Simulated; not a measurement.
**AsH3 + H3P: molecular dynamics**

The plan is to follow the two partners and see whether they stay together, part or react. The start is relaxed first. Runs: 166 steps of 0.5 fs at constant energy (fourth-order Milne integrator), with velocities drawn for 100 K; 166 steps of 1 fs under a Langevin thermostat, set from 300 K to 75 K by a schedule; 166 steps of 0.5 fs at constant energy, with velocities drawn for 700 K. SMILES of the start: P.[AsH3].

Method: RHF/def2-SVP.

## 1. The system as given

Bond lengths: P1–H2 1.387 Å, P1–H3 1.388 Å, P1–H4 1.388 Å, As5–H6 1.497 Å, As5–H7 1.497 Å, As5–H8 1.497 Å. Angles: H2–P1–H3 92.6°, H2–P1–H4 92.4°, H3–P1–H4 92.2°, H6–As5–H7 89.2°, H6–As5–H8 89.4°, H7–As5–H8 89.2°.

As a file:

```xyz
8

P     0.4105    0.3477   -1.8113
H     0.1619    0.1670   -3.1642
H    -0.9373    0.5018   -1.5193
H     0.3649   -1.0165   -1.5603
As   -0.1579   -0.4828    1.5983
H    -1.1194    0.2929    2.4430
H     0.7492   -0.6061    2.7824
H     0.5281    0.7959    1.2314
```

## 2. Relaxing the start

The input, input.yaml:

```yaml
crystal:
  periodic: [false, false, false]
  atoms:
    - { symbol: P, position_ang: [0.4105, 0.3477, -1.8113] }
    - { symbol: H, position_ang: [0.1619, 0.167, -3.1642] }
    - { symbol: H, position_ang: [-0.9373, 0.5018, -1.5193] }
    - { symbol: H, position_ang: [0.3649, -1.0165, -1.5603] }
    - { symbol: As, position_ang: [-0.1579, -0.4828, 1.5983] }
    - { symbol: H, position_ang: [-1.1194, 0.2929, 2.443] }
    - { symbol: H, position_ang: [0.7492, -0.6061, 2.7824] }
    - { symbol: H, position_ang: [0.5281, 0.7959, 1.2314] }
basis:
  gaussian: { orbitals: def2-SVP }
hamiltonian:
  xc: hf
relax:
  f_tol: 0.02
  max_steps: 40
scf:
  lower_state_search: "off"
```

Run with:

```sh
> dft run input.yaml --threads 1 --pin off --max-ram 2048MiB --backend cpu --events-out ev --progress --plain --runs-dir out
```

What it wrote, shortened:

```text
Warning: RAYON_NUM_THREADS=1 ignored (pool sized by the plan → 1); use --threads N
[...]
Functional definition: HF
[...]
846 factors; integrals over basis functions are off by at most 2.5e-4 eV
[...]
mean field -70151.13878808 eV, -2578.0068003122 hartree, gradient 2.1e-6 eV, S^2 0.000000; 0 other end points of the search recorded, 0 dependent functions left out
[...]
reference -70151.13878808 eV, -2578.0068003122 hartree; 27, 27 occupied and 53, 53 virtual orbitals, 846 factors
relax step   1: F+E_penalty+E_count = -70151.13878808 eV  Δ(F+E_penalty+E_count) = +0.000e0 eV  max|allowed force component| = 7.537e-1 eV/Å  Δτ_max = 0.0000 Å  (16 SCF iters, accepted)
[...]
relax step   4: F+E_penalty+E_count = -70151.36877723 eV  Δ(F+E_penalty+E_count) = -1.029e-2 eV  max|allowed force component| = 2.199e-1 eV/Å  Δτ_max = 0.1349 Å  (19 SCF iters, accepted)
[...]
relax step   7: F+E_penalty+E_count = -70151.37841002 eV  Δ(F+E_penalty+E_count) = -1.604e-3 eV  max|allowed force component| = 7.115e-2 eV/Å  Δτ_max = 0.1450 Å  (18 SCF iters, accepted)
[...]
relax step  10: F+E_penalty+E_count = -70151.37967144 eV  Δ(F+E_penalty+E_count) = -3.848e-4 eV  max|allowed force component| = 3.565e-2 eV/Å  Δτ_max = 0.0686 Å  (18 SCF iters, accepted)
[...]
relax step  11: F+E_penalty+E_count = -70151.37907977 eV  Δ(F+E_penalty+E_count) = +5.917e-4 eV  max|allowed force component| = 1.410e-1 eV/Å  Δτ_max = 0.1004 Å  (17 SCF iters, rejected (line search))
[...]
relax step  12: F+E_penalty+E_count = -70151.38014937 eV  Δ(F+E_penalty+E_count) = -4.779e-4 eV  max|allowed force component| = 4.813e-2 eV/Å  Δτ_max = 0.0494 Å  (18 SCF iters, accepted)
[...]
846 factors; integrals over basis functions are off by at most 2.9e-4 eV
mean field -70151.38045253 eV, -2578.0156813169 hartree, gradient 1.2e-6 eV, S^2 0.000000; 0 other end points of the search recorded, 0 dependent functions left out
[...]
reference -70151.38045253 eV, -2578.0156813169 hartree; 27, 27 occupied and 53, 53 virtual orbitals, 846 factors
```

## 3. The output, continued: start relaxed

The log, continued, shortened:

```text
relax step  13: F+E_penalty+E_count = -70151.38045253 eV  Δ(F+E_penalty+E_count) = -3.032e-4 eV  max|allowed force component| = 5.766e-2 eV/Å  Δτ_max = 0.0516 Å  (18 SCF iters, accepted)
[...]
relax step  15: F+E_penalty+E_count = -70151.38130219 eV  Δ(F+E_penalty+E_count) = -5.727e-4 eV  max|allowed force component| = 3.217e-3 eV/Å  Δτ_max = 0.0358 Å  (19 SCF iters, accepted)
[...]
relax step  17: F+E_penalty+E_count = -70151.38185144 eV  Δ(F+E_penalty+E_count) = -2.165e-4 eV  max|allowed force component| = 5.351e-2 eV/Å  Δτ_max = 0.0643 Å  (19 SCF iters, accepted)
[...]
relax step  19: F+E_penalty+E_count = -70151.38233157 eV  Δ(F+E_penalty+E_count) = -2.184e-4 eV  max|allowed force component| = 8.466e-2 eV/Å  Δτ_max = 0.0759 Å  (18 SCF iters, accepted)
[...]
Total energy: -70151.38289584 eV, -2578.0157711071 hartree
Atom 0 at     0.323576     0.255651    -2.336735 Å, force    -0.003646     0.003408    -0.008335 eV/Å
Atom 1 at     0.305453     0.317063    -3.748859 Å, force    -0.000330    -0.000923     0.008798 eV/Å
Atom 2 at    -1.080339     0.277313    -2.185132 Å, force     0.003377     0.001075    -0.001219 eV/Å
Atom 3 at     0.442387    -1.149677    -2.267466 Å, force     0.000521    -0.003847     0.001248 eV/Å
Atom 4 at    -0.208290    -0.184380     2.136959 Å, force    -0.008593     0.009978    -0.004018 eV/Å
Atom 5 at    -1.123282     0.323382     3.225631 Å, force    -0.002309    -0.001889    -0.001553 eV/Å
Atom 6 at     0.712442    -0.910250     3.087795 Å, force     0.009408     0.001820     0.000975 eV/Å
Atom 7 at     0.628053     1.070799     2.087808 Å, force     0.001571    -0.009621     0.004104 eV/Å
Dipole moment:    -0.062946    -0.055417     0.005722 e Å
Checks for a lower state left out: stability, starts, cluster_reference, orbital_swaps, neighbouring_geometries, increment
```

It took 38 s on 1 thread of Arm Neoverse N1, shared host; peak memory 0.16 GiB.

Relaxation path:

```csv
step,energy from step 1 (eV),largest force component (eV/Å)
1,0.0000,0.7537
2,-0.1596,0.3209
3,-0.2197,0.2216
4,-0.2300,0.2199
5,-0.2352,0.0101
6,-0.2380,0.0286
7,-0.2396,0.0711
8,-0.2401,0.0591
9,-0.2405,0.0384
10,-0.2409,0.0357
11x,-0.2403,0.1410
12,-0.2414,0.0481
13,-0.2417,0.0577
14,-0.2419,0.0611
15,-0.2425,0.0032
16,-0.2428,0.0345
17,-0.2431,0.0535
18,-0.2433,0.0600
19,-0.2435,0.0847
20,-0.2438,0.0393
21,-0.2440,0.0033
22,-0.2441,0.0100
```

Step 1 is the start. 1 step was tried and not accepted (11; marked x where the table lists them).

After: Bond lengths: P1–H2 1.414 Å, P1–H3 1.412 Å, P1–H4 1.412 Å, As5–H6 1.510 Å, As5–H7 1.510 Å, As5–H8 1.509 Å. Angles: H2–P1–H3 95.4°, H2–P1–H4 95.4°, H3–P1–H4 95.4°, H6–As5–H7 94.4°, H6–As5–H8 94.6°, H7–As5–H8 94.7°.

## 4. Run 1

166 steps of 0.5 fs at constant energy (fourth-order milne integrator), with velocities drawn for 100 K, from the relaxed start.

The input, input.yaml:

```yaml
crystal:
  periodic: [false, false, false]
  atoms:
    - { symbol: P, position_ang: [0.323576, 0.255651, -2.336735] }
    - { symbol: H, position_ang: [0.305453, 0.317063, -3.748859] }
    - { symbol: H, position_ang: [-1.080339, 0.277313, -2.185132] }
    - { symbol: H, position_ang: [0.442387, -1.149677, -2.267466] }
    - { symbol: As, position_ang: [-0.20829, -0.18438, 2.136959] }
    - { symbol: H, position_ang: [-1.123282, 0.323382, 3.225631] }
    - { symbol: H, position_ang: [0.712442, -0.91025, 3.087795] }
    - { symbol: H, position_ang: [0.628053, 1.070799, 2.087808] }
basis:
  gaussian: { orbitals: def2-SVP }
hamiltonian:
  xc: hf
md:
  timestep: 0.5
  n_steps: 166
  ensemble: nve_milne
  temperature: 100.0
  initial_velocities: maxwell_boltzmann
  seed: 859081
scf:
  lower_state_search: "off"
```

Run with:

```sh
> dft run input.yaml --threads 1 --pin off --max-ram 2048MiB --backend cpu --events-out ev --progress --plain --runs-dir out
```

What it wrote, shortened:

```text
Warning: RAYON_NUM_THREADS=1 ignored (pool sized by the plan → 1); use --threads N
[...]
[... 1 set-up line as earlier in the session ...]
[...]
844 factors; integrals over basis functions are off by at most 2.9e-4 eV
[...]
mean field -70151.38289770 eV, -2578.0157711752 hartree, gradient 1.2e-6 eV, S^2 0.000000; 0 other end points of the search recorded, 0 dependent functions left out
[...]
reference -70151.38289770 eV, -2578.0157711752 hartree; 27, 27 occupied and 53, 53 virtual orbitals, 844 factors
md step     0: t =     0.00 fs  T =   100.0 K  F+E_penalty+E_count = -70151.38289770 eV  E_kin = 0.077556 eV  conserved = -70151.30534170 eV  (16 SCF iters)
[...]
md step    20: t =    10.00 fs  T =    42.3 K  F+E_penalty+E_count = -70151.33819324 eV  E_kin = 0.032845 eV  conserved = -70151.30534855 eV  (13 SCF iters)
[...]
md step    40: t =    20.00 fs  T =    70.8 K  F+E_penalty+E_count = -70151.36023473 eV  E_kin = 0.054886 eV  conserved = -70151.30534828 eV  (13 SCF iters)
[...]
md step    60: t =    30.00 fs  T =    68.5 K  F+E_penalty+E_count = -70151.35847263 eV  E_kin = 0.053126 eV  conserved = -70151.30534711 eV  (13 SCF iters)
[...]
md step    80: t =    40.00 fs  T =    59.0 K  F+E_penalty+E_count = -70151.35110408 eV  E_kin = 0.045758 eV  conserved = -70151.30534603 eV  (13 SCF iters)
md step    81: t =    40.50 fs  T =    61.3 K  F+E_penalty+E_count = -70151.35286220 eV  E_kin = 0.047514 eV  conserved = -70151.30534826 eV  (13 SCF iters)
md step    82: t =    41.00 fs  T =    63.4 K  F+E_penalty+E_count = -70151.35449181 eV  E_kin = 0.049149 eV  conserved = -70151.30534277 eV  (14 SCF iters)
```

## 5. The output, continued: dynamics from the start

The log, continued, shortened:

```text
md step    83: t =    41.50 fs  T =    65.2 K  F+E_penalty+E_count = -70151.35588788 eV  E_kin = 0.050542 eV  conserved = -70151.30534546 eV  (14 SCF iters)
[...]
md step   104: t =    52.00 fs  T =    61.0 K  F+E_penalty+E_count = -70151.35265901 eV  E_kin = 0.047313 eV  conserved = -70151.30534646 eV  (13 SCF iters)
[...]
md step   125: t =    62.50 fs  T =    53.2 K  F+E_penalty+E_count = -70151.34661358 eV  E_kin = 0.041267 eV  conserved = -70151.30534619 eV  (13 SCF iters)
[...]
md step   146: t =    73.00 fs  T =    66.1 K  F+E_penalty+E_count = -70151.35664112 eV  E_kin = 0.051297 eV  conserved = -70151.30534436 eV  (20 SCF iters)
[...]
md step   165: t =    82.50 fs  T =    32.8 K  F+E_penalty+E_count = -70151.33079765 eV  E_kin = 0.025452 eV  conserved = -70151.30534572 eV  (14 SCF iters)
[...]
Total energy: -70151.33389436 eV, -2578.0139703357 hartree
Atom 0 at     0.330750     0.206934    -2.225870 Å, force    -0.203357     0.374154    -0.701173 eV/Å
Atom 1 at     0.012535     0.625189    -3.575470 Å, force     0.183106    -0.195344     0.676304 eV/Å
Atom 2 at    -0.866778     0.708383    -1.659366 Å, force     0.085611    -0.078687    -0.040250 eV/Å
Atom 3 at    -0.132641    -1.110743    -2.404090 Å, force    -0.058495    -0.089475     0.044393 eV/Å
Atom 4 at    -0.190551    -0.171056     2.081898 Å, force     0.087087    -0.389160    -0.237477 eV/Å
Atom 5 at    -1.436889    -0.201916     2.902915 Å, force    -0.321399    -0.267761     0.210181 eV/Å
Atom 6 at     0.701234    -0.815540     3.125353 Å, force    -0.126994     0.131266    -0.030584 eV/Å
Atom 7 at     0.068319     1.229899     2.496326 Å, force     0.354441     0.515007     0.078605 eV/Å
Dipole moment:    -0.147696    -0.009828     0.073550 e Å
Checks for a lower state left out: stability, starts, cluster_reference, orbital_swaps, neighbouring_geometries, increment
```

Run time: 4.1 min. Hardware: 1 thread of Arm Neoverse N1, shared host; peak memory 0.13 GiB.

## 6. Frames and traces

One step in 9; energies are changes from step 0:

```csv
time (fs),T (K),potential energy change (meV/atom),total energy change (meV/atom),closest contact of the partners (Å)
0.0,100,0.0,0.00,4.43
4.5,49,4.9,0.00,4.42
9.0,49,4.9,0.00,4.39
13.5,94,0.6,0.00,4.35
18.0,57,4.1,0.00,4.31
22.5,52,4.7,0.00,4.28
27.0,79,2.1,0.00,4.26
31.5,64,3.4,0.00,4.24
36.0,56,4.2,0.00,4.22
40.5,61,3.8,0.00,4.18
45.0,69,3.0,0.00,4.14
49.5,60,3.8,0.00,4.11
54.0,48,5.0,0.00,4.08
58.5,71,2.8,0.00,4.06
63.0,57,4.1,0.00,4.03
67.5,43,5.5,0.00,3.99
72.0,72,2.7,0.00,3.96
76.5,52,4.6,0.00,3.93
81.0,44,5.5,0.00,3.91
83.0,37,6.1,0.00,3.90
```

time (fs), T (K) and a bar:
```
      0.0        100 ##############################
      3.5         49 ######
      7.0         70 ################
     11.0         51 #######
     14.5         91 ##########################
     18.0         57 ##########
     21.5         64 #############
     25.5         60 ###########
     29.0         76 ###################
     32.5         67 ##############
     36.0         56 #########
     39.5         57 #########
     43.5         69 ###############
     47.0         65 #############
     50.5         63 ############
     54.0         48 #####
     57.5         68 ###############
     61.5         52 #######
     65.0         72 #################
     68.5         38 
     72.0         72 #################
     76.0         46 ####
     79.5         71 ################
     83.0         37
```

## 7. Snapshots as a file

Positions (Å) and forces (eV/Å):

```xyz
8
time_fs=10.5 T=45 dE=0.0429
P     0.324    0.249   -2.322    0.181   -0.138    0.687
H     0.261    0.359   -3.697    0.009    0.100   -0.803
H    -1.066    0.353   -2.130   -0.102   -0.081    0.062
H     0.388   -1.167   -2.317   -0.087    0.119    0.054
As   -0.206   -0.181    2.130    0.090   -1.017   -0.276
H    -1.199    0.198    3.173   -0.183    0.319    0.281
H     0.713   -0.891    3.108   -0.102    0.037   -0.134
H     0.593    1.061    2.115    0.194    0.660    0.128
8
time_fs=21.0 T=69 dE=0.0241
P     0.326    0.243   -2.307   -0.003   -0.236    0.481
H     0.236    0.420   -3.689   -0.069    0.014   -0.401
H    -1.054    0.371   -2.050   -0.051    0.139   -0.028
H     0.276   -1.172   -2.336    0.125    0.086   -0.055
As   -0.203   -0.182    2.122   -0.129    0.456    0.167
H    -1.234    0.235    3.154    0.005   -0.275   -0.065
H     0.702   -0.883    3.105    0.000    0.039    0.054
H     0.478    1.169    2.246    0.122   -0.223   -0.153
8
time_fs=31.0 T=64 dE=0.0276
P     0.327    0.235   -2.290   -0.082    0.266   -0.690
H     0.182    0.460   -3.708    0.097   -0.070    0.621
H    -1.039    0.467   -1.997    0.084   -0.117    0.007
H     0.242   -1.167   -2.389   -0.096   -0.076    0.058
As   -0.201   -0.180    2.115   -0.076    0.608    0.271
H    -1.309    0.102    3.130    0.256   -0.022   -0.268
H     0.685   -0.849    3.127    0.107   -0.104    0.065
H     0.476    1.193    2.277   -0.289   -0.485   -0.064
8
time_fs=41.5 T=65 dE=0.0270
P     0.328    0.229   -2.277   -0.129    0.268   -0.539
H     0.158    0.515   -3.681    0.049   -0.155    0.612
H    -1.016    0.500   -1.920    0.092   -0.006   -0.044
H     0.151   -1.162   -2.396   -0.008   -0.101   -0.033
As   -0.199   -0.177    2.109    0.206   -0.583   -0.298
H    -1.354   -0.015    3.046   -0.137    0.221    0.206
H     0.691   -0.853    3.130   -0.047    0.034   -0.065
H     0.415    1.173    2.288   -0.026    0.322    0.162
8
time_fs=52.0 T=61 dE=0.0302
P     0.328    0.224   -2.264   -0.007   -0.110    0.227
H     0.128    0.544   -3.617   -0.051    0.041   -0.214
H    -0.984    0.540   -1.852   -0.003    0.075   -0.005
H     0.064   -1.156   -2.412    0.066    0.000   -0.018
As   -0.196   -0.176    2.101   -0.032   -0.338   -0.106
H    -1.366    0.010    3.017   -0.269   -0.229    0.179
H     0.692   -0.850    3.129   -0.108    0.119   -0.043
H     0.266    1.205    2.393    0.403    0.441   -0.019
8
time_fs=62.0 T=51 dE=0.0378
P     0.328    0.218   -2.251    0.257   -0.265    0.557
H     0.087    0.562   -3.567   -0.064    0.233   -0.777
H    -0.941    0.622   -1.798   -0.121   -0.092    0.088
H     0.022   -1.154   -2.437   -0.065    0.132    0.119
As   -0.194   -0.174    2.094   -0.160    0.493    0.413
H    -1.419   -0.128    3.010    0.274    0.064   -0.269
H     0.669   -0.802    3.153    0.115   -0.130    0.017
H     0.281    1.246    2.434   -0.236   -0.435   -0.148
8
time_fs=72.5 T=70 dE=0.0229
P     0.330    0.213   -2.240   -0.026   -0.089    0.066
H     0.071    0.609   -3.573   -0.062   -0.051    0.026
H    -0.912    0.631   -1.715    0.004    0.117   -0.035
H    -0.081   -1.131   -2.398    0.093    0.033   -0.074
As   -0.193   -0.172    2.089   -0.001    0.186   -0.095
H    -1.452   -0.225    2.932    0.175    0.173   -0.009
H     0.683   -0.815    3.129    0.050   -0.013    0.082
H     0.222    1.259    2.428   -0.231   -0.356    0.039
8
time_fs=83.0 T=37 dE=0.0490
P     0.331    0.207   -2.226   -0.203    0.374   -0.701
H     0.013    0.625   -3.575    0.183   -0.195    0.676
H    -0.867    0.708   -1.659    0.086   -0.079   -0.040
H    -0.133   -1.111   -2.404   -0.059   -0.089    0.044
As   -0.191   -0.171    2.082    0.087   -0.389   -0.237
H    -1.437   -0.202    2.903   -0.321   -0.268    0.210
H     0.701   -0.816    3.125   -0.127    0.131   -0.031
H     0.068    1.230    2.496    0.354    0.515    0.079
```

On run 1: The temperature starts at 100 K and averages 59 K in the second half, where it ranges from 33 to 77 K. About half is expected from a start at a minimum: kinetic energy passes into potential energy until both shares match. The total energy strays from its start by at most 0.00 meV/atom, under 0.1 % of the mean kinetic energy, which is good for a step of 0.5 fs. The bonding pattern survives the run. The partners' closest contact goes from 4.43 to 3.90 Å; so short a run doesn't show whether they stay bound.

## 8. Run 2

166 steps of 1 fs under a Langevin thermostat, set from 300 K to 75 K by a schedule, starting from the last frame of an earlier run, with new velocities.

The input, input.yaml:

```yaml
crystal:
  periodic: [false, false, false]
  atoms:
    - { symbol: P, position_ang: [0.33075, 0.206934, -2.22587] }
    - { symbol: H, position_ang: [0.012535, 0.625189, -3.57547] }
    - { symbol: H, position_ang: [-0.866778, 0.708383, -1.659366] }
    - { symbol: H, position_ang: [-0.132641, -1.110743, -2.40409] }
    - { symbol: As, position_ang: [-0.190551, -0.171056, 2.081898] }
    - { symbol: H, position_ang: [-1.436889, -0.201916, 2.902915] }
    - { symbol: H, position_ang: [0.701234, -0.81554, 3.125353] }
    - { symbol: H, position_ang: [0.068319, 1.229899, 2.496326] }
basis:
  gaussian: { orbitals: def2-SVP }
hamiltonian:
  xc: hf
md:
  timestep: 1.0
  n_steps: 166
  ensemble: nvt_langevin
  temperature: 300.0
  initial_velocities: maxwell_boltzmann
  seed: 588894
  friction: 0.005
  temperature_schedule:
    - { n_steps: 41, end_temperature: 300.0 }
    - { n_steps: 125, end_temperature: 75.0 }
scf:
  lower_state_search: "off"
```

Run with:

```sh
> dft run input.yaml --threads 1 --pin off --max-ram 2048MiB --backend cpu --events-out ev --progress --plain --runs-dir out
```

What it wrote, shortened:

```text
Warning: RAYON_NUM_THREADS=1 ignored (pool sized by the plan → 1); use --threads N
[...]
[... 1 set-up line as earlier in the session ...]
[...]
846 factors; integrals over basis functions are off by at most 2.6e-4 eV
[...]
mean field -70151.33389823 eV, -2578.0139704779 hartree, gradient 1.2e-6 eV, S^2 0.000000; 0 other end points of the search recorded, 0 dependent functions left out
[...]
reference -70151.33389823 eV, -2578.0139704779 hartree; 27, 27 occupied and 53, 53 virtual orbitals, 846 factors
md step     0: t =     0.00 fs  T =   262.5 K (target 300.0 K)  F+E_penalty+E_count = -70151.33389823 eV  E_kin = 0.271446 eV  (16 SCF iters)
[...]
md step    20: t =    20.00 fs  T =   111.9 K (target 300.0 K)  F+E_penalty+E_count = -70151.18826637 eV  E_kin = 0.115720 eV  (19 SCF iters)
[...]
md step    40: t =    40.00 fs  T =   145.1 K (target 300.0 K)  F+E_penalty+E_count = -70151.17530313 eV  E_kin = 0.150079 eV  (20 SCF iters)
[...]
md step    60: t =    60.00 fs  T =   259.9 K (target 266.7 K)  F+E_penalty+E_count = -70151.22767141 eV  E_kin = 0.268790 eV  (19 SCF iters)
[...]
md step    80: t =    80.00 fs  T =   148.9 K (target 230.7 K)  F+E_penalty+E_count = -70151.15434123 eV  E_kin = 0.153995 eV  (20 SCF iters)
md step    81: t =    81.00 fs  T =   160.7 K (target 228.9 K)  F+E_penalty+E_count = -70151.17232164 eV  E_kin = 0.166125 eV  (20 SCF iters)
md step    82: t =    82.00 fs  T =   189.4 K (target 227.1 K)  F+E_penalty+E_count = -70151.20378875 eV  E_kin = 0.195831 eV  (19 SCF iters)
```

## 9. The log goes on: dynamics from the last frame of an earlier run

Output, continued, shortened:

```text
md step    83: t =    83.00 fs  T =   212.5 K (target 225.3 K)  F+E_penalty+E_count = -70151.22859122 eV  E_kin = 0.219692 eV  (19 SCF iters)
[...]
md step   104: t =   104.00 fs  T =   283.3 K (target 187.5 K)  F+E_penalty+E_count = -70151.23737042 eV  E_kin = 0.292960 eV  (19 SCF iters)
[...]
md step   125: t =   125.00 fs  T =   300.5 K (target 149.7 K)  F+E_penalty+E_count = -70151.22424791 eV  E_kin = 0.310693 eV  (19 SCF iters)
[...]
md step   146: t =   146.00 fs  T =   315.2 K (target 111.9 K)  F+E_penalty+E_count = -70151.24746847 eV  E_kin = 0.325976 eV  (19 SCF iters)
[...]
md step   165: t =   165.00 fs  T =   233.3 K (target 77.7 K)  F+E_penalty+E_count = -70151.16831030 eV  E_kin = 0.241262 eV  (20 SCF iters)
[...]
md step   166: t =   166.00 fs  T =   267.9 K (target 75.9 K)  F+E_penalty+E_count = -70151.21000484 eV  E_kin = 0.277041 eV  (19 SCF iters)
Total energy: -70151.21000484 eV, -2578.0094174799 hartree
Atom 0 at     0.462551     0.149825    -2.499351 Å, force     0.394755     0.863723    -0.223149 eV/Å
Atom 1 at    -0.174067     0.051885    -1.271413 Å, force    -0.427529    -0.336901     0.487880 eV/Å
Atom 2 at     1.239921     1.242963    -2.024781 Å, force    -0.194433     0.145789    -0.390542 eV/Å
Atom 3 at     1.504608    -0.717765    -2.193604 Å, force     0.226562    -0.668148     0.084252 eV/Å
Atom 4 at    -0.309497    -0.621566     2.104514 Å, force     1.871657     0.025416     0.317767 eV/Å
Atom 5 at    -1.442532     0.152849     2.569603 Å, force    -1.180979     0.802516     0.252818 eV/Å
Atom 6 at     0.248497    -0.719032     3.549419 Å, force    -0.124923    -0.078024    -0.748522 eV/Å
Atom 7 at     0.562306     0.626608     1.744366 Å, force    -0.565109    -0.754370     0.219495 eV/Å
Dipole moment:     0.046761     0.059748     0.204177 e Å
Checks for a lower state left out: stability, starts, cluster_reference, orbital_swaps, neighbouring_geometries, increment
```

Wall time 4.4 min (1 thread of Arm Neoverse N1, shared host); peak memory 0.13 GiB.

(Part 1 of 2 ends here.)
